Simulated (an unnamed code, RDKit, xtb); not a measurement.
# C3H8OSSi2: which of the isomers drawn lies lowest?, part 2 of 2

A sample of isomers of C3H8OSSi2 is drawn. Aim: find which of them has the lowest free energy at 298.15 K, then its properties. The sample is small against all isomers, and the most stable one of this formula need not be in it.

xtb, the unnamed code and PySCF; isolated molecules.

## (10) c150a at MP2/def2-TZVPP

File input.yaml:

```yaml
crystal:
  periodic: [false, false, false]
  atoms:
    - {symbol: C, position_ang: [0.866753, -0.727493, -0.734143]}
    - {symbol: C, position_ang: [2.220290, -0.760149, 0.002008]}
    - {symbol: C, position_ang: [0.033568, 0.248549, 0.116172]}
    - {symbol: O, position_ang: [1.952355, -1.029919, 1.394684]}
    - {symbol: S, position_ang: [0.863427, 1.936462, 0.064666]}
    - {symbol: Si, position_ang: [0.392967, -0.480625, 1.843636]}
    - {symbol: Si, position_ang: [2.852968, 1.059727, -0.118219]}
    - {symbol: H, position_ang: [0.962820, -0.387824, -1.787991]}
    - {symbol: H, position_ang: [0.404735, -1.741240, -0.734747]}
    - {symbol: H, position_ang: [2.912112, -1.534496, -0.388665]}
    - {symbol: H, position_ang: [0.445554, 0.517410, 2.959640]}
    - {symbol: H, position_ang: [-0.467901, -1.652080, 2.245243]}
    - {symbol: H, position_ang: [-1.010023, 0.381572, -0.222892]}
    - {symbol: H, position_ang: [3.762125, 1.430958, 1.016908]}
    - {symbol: H, position_ang: [3.513909, 1.421706, -1.423584]}
basis:
  gaussian:
    orbitals: def2-TZVPP
correlation:
  method: mp2
  frozen_orbitals: {Si: 5, H: 0, O: 1, C: 1, S: 5}
```

The run is started by

```bash
$ dft run input.yaml --threads 4 --pin off --max-ram 7830MiB --events-out events.jsonl --progress --plain --runs-dir runs
```

Standard output:

```text
Warning: RAYON_NUM_THREADS=4 ignored (pool sized by the plan → 4); use --threads N
Functional definition: HF
  name "HF"
  exchange = exact_x
  correlation = 0
2123 factors; integrals over basis functions are off by at most 1.1e-3 eV
mean field evaluation 1: about -31795.8644 eV, gradient 4.1e1 eV
mean field evaluation 2: about -31796.4048 eV, gradient 4.1e1 eV
mean field evaluation 4: about -31801.0950 eV, gradient 6.0e0 eV
mean field evaluation 8: about -31801.2178 eV, gradient 3.5e-1 eV
mean field evaluation 16: about -31801.2185 eV, gradient 2.4e-6 eV
mean field -31801.21845221 eV, -1168.6732224785 hartree, gradient 2.4e-6 eV, S^2 0.000000; 0 other end points of the search recorded, 0 dependent functions left out
19 core orbitals not correlated: weight in the atoms' cores, before any rotation towards them, 1.000 or more for the frozen orbitals, at most 0.000 for the correlated occupied ones
reference -31801.21845221 eV, -1168.6732224785 hartree; 20, 20 occupied and 323, 323 virtual orbitals, 2123 factors
second order -31.34174172 eV of doubles, -0.00000000 eV of singles
Total energy: -31832.56019393 eV, -1169.8250102425 hartree
```

Run time: 13 s. Hardware: 4 threads of Arm Neoverse V1, shared host; peak memory 1.5 GiB.

## (11) c537d at CCSD(T)/def2-SVP

File input.yaml:

```yaml
crystal:
  periodic: [false, false, false]
  atoms:
    - {symbol: C, position_ang: [0.165650, 2.175385, 0.773472]}
    - {symbol: C, position_ang: [0.646353, 1.145684, 1.242585]}
    - {symbol: C, position_ang: [-2.367318, -0.600135, -0.180302]}
    - {symbol: O, position_ang: [1.025034, -1.708793, 0.975723]}
    - {symbol: S, position_ang: [-2.168446, -1.742249, 1.249458]}
    - {symbol: Si, position_ang: [1.388253, -0.388700, 1.942363]}
    - {symbol: Si, position_ang: [-0.315440, -2.697503, 0.747454]}
    - {symbol: H, position_ang: [-0.254255, 3.086150, 0.365592]}
    - {symbol: H, position_ang: [0.875737, -0.573032, 3.340734]}
    - {symbol: H, position_ang: [2.877478, -0.237477, 1.940116]}
    - {symbol: H, position_ang: [-0.304518, -3.097304, -0.698471]}
    - {symbol: H, position_ang: [-0.237070, -3.884478, 1.662170]}
    - {symbol: H, position_ang: [-3.383439, -0.171205, -0.096204]}
    - {symbol: H, position_ang: [-2.286819, -1.146241, -1.139978]}
    - {symbol: H, position_ang: [-1.622083, 0.216847, -0.137960]}
basis:
  gaussian: {orbitals: def2-SVP}
correlation: {method: ccsd_t, frozen_orbitals: {Si: 5, H: 0, O: 1, C: 1, S: 5}}
total_charge: 0
```

The run is started by

```bash
$ dft run input.yaml --threads 4 --pin off --max-ram 7830MiB --events-out events.jsonl --progress --plain --runs-dir runs
```

Standard output, cut to the lines that bear on the results:

```text
Warning: RAYON_NUM_THREADS=4 ignored (pool sized by the plan → 4); use --threads N
[... 2 set-up lines as earlier in the session ...]
[...]
1468 factors; integrals over basis functions are off by at most 1.2e-3 eV
[...]
mean field -31786.23682974 eV, -1168.1226580078 hartree, gradient 2.0e-6 eV, S^2 0.000000; 0 other end points of the search recorded, 0 dependent functions left out
19 core orbitals not correlated: weight in the atoms' cores, before any rotation towards them, 1.000 or more for the frozen orbitals, at most 0.000 for the correlated occupied ones
reference -31786.23682974 eV, -1168.1226580078 hartree; 20, 20 occupied and 111, 111 virtual orbitals, 1468 factors
second order -24.49081666 eV of doubles, -0.00000000 eV of singles
cycle   1  -25.45040352 eV  change   -9.6e-1 eV  update   1.3e-1
[...]
cycle   9  -26.43598867 eV  change   -3.0e-5 eV  update   2.3e-5
perturbative correction -0.88577582 eV, -0.0325516608 hartree
Total energy: -31813.55859422 eV, -1169.1267143332 hartree
```

It took 29 s on 4 threads of Arm Neoverse V1, shared host; peak memory 1.2 GiB.

## (12) Putting it together

Energies in kcal/mol from c537d; G adds the thermal terms to the CCSD(T)/def2-SVP + MP2/def2-TZVPP - MP2/def2-SVP energy. The columns left of the relaxed level are at the tight-binding geometries.

```
label                          SMILES     spin  GFN2-xTB  HF/STO-3G  r2SCAN-D4/def2-SVP  PBE-D3(BJ)/def2-SVP  HF/def2-SVP  MP2/def2-SVP  CCSD(T)/def2-SVP + MP2/def2-TZVPP - MP2/def2-SVP     G  share at equilibrium     T1
c537d              C#C[SiH2]O[SiH2]SC  singlet       0.0        0.0                 0.0                  0.0          0.0           0.0                                               0.0   0.0                73.5 %  0.012
c270b            C#C[Si@H](O[SiH3])SC  singlet       1.8       -1.7                 0.9                  2.3          1.2           1.4                                               1.7   0.6                26.5 %  0.012
c150a  C1[C@@H]2O[SiH2][C@H]1S[SiH2]2  singlet     -10.6      -55.2                -8.4                -11.6         10.6           0.7                                               5.9  14.4               < 0.1 %  0.013
```

Lowest found: c537d, `C#C[SiH2]O[SiH2]SC`, a singlet. Bond lengths: C1–C2 1.229 Å, C3–S5 1.841 Å, C2–Si6 1.842 Å, O4–Si6 1.676 Å, O4–Si7 1.681 Å, S5–Si7 2.144 Å, C1–H8 1.083 Å, Si6–H9 1.501 Å, Si6–H10 1.497 Å, Si7–H11 1.500 Å, Si7–H12 1.501 Å, C3–H13 1.106 Å, C3–H14 1.107 Å, C3–H15 1.107 Å. Some angles: C1–C2–Si6 179.3°, C3–S5–Si7 100.8°, C2–Si6–O4 110.5°, Si6–O4–Si7 135.6°, O4–Si7–S5 113.3°, C2–C1–H8 179.6°, S5–C3–H13 106.3°, S5–C3–H14 111.1°, S5–C3–H15 110.8°, C2–Si6–H9 108.6°.

```xyz
15

C     0.1656    2.1754    0.7735
C     0.6464    1.1457    1.2426
C    -2.3673   -0.6001   -0.1803
O     1.0250   -1.7088    0.9757
S    -2.1684   -1.7422    1.2495
Si    1.3883   -0.3887    1.9424
Si   -0.3154   -2.6975    0.7475
H    -0.2543    3.0861    0.3656
H     0.8757   -0.5730    3.3407
H     2.8775   -0.2375    1.9401
H    -0.3045   -3.0973   -0.6985
H    -0.2371   -3.8845    1.6622
H    -3.3834   -0.1712   -0.0962
H    -2.2868   -1.1462   -1.1400
H    -1.6221    0.2168   -0.1380
```

## (13) Results

The summary covers parts 1 to 2.

```
                                 quantity                                                                    value
                   lowest structure found                                              C#C[SiH2]O[SiH2]SC, singlet
                            next finalist                  C#C[Si@H](O[SiH3])SC, singlet, 0.6 kcal/mol higher in G
share at equilibrium, among the finalists                                                                   73.5 %
                                   funnel  33 starts, 33 minima at GFN2-xTB, 8 screening runs, 3 relaxed, 3 ranked
```

In words: `C#C[SiH2]O[SiH2]SC` comes out lowest. Its margin of 0.6 kcal/mol is inside the likely error of CCSD(T)/def2-SVP + MP2/def2-TZVPP - MP2/def2-SVP with harmonic terms (about 1.5 kcal/mol), so the order of the first two is not settled. HF/def2-SVP and MP2/def2-SVP already put its bonding pattern lowest among the structures in one piece; GFN2-xTB, HF/STO-3G, r2SCAN-D4/def2-SVP and PBE-D3(BJ)/def2-SVP favour the singlet C1[C@@H]2O[SiH2][C@H]1S[SiH2]2. 4 minima inside the window were never screened. Lowest found is not proven lowest: the search is finite, and each finalist counts with one conformer. Only 10 drawn patterns were tried, so whole families of isomers are missing, and the result ranks this sample alone.
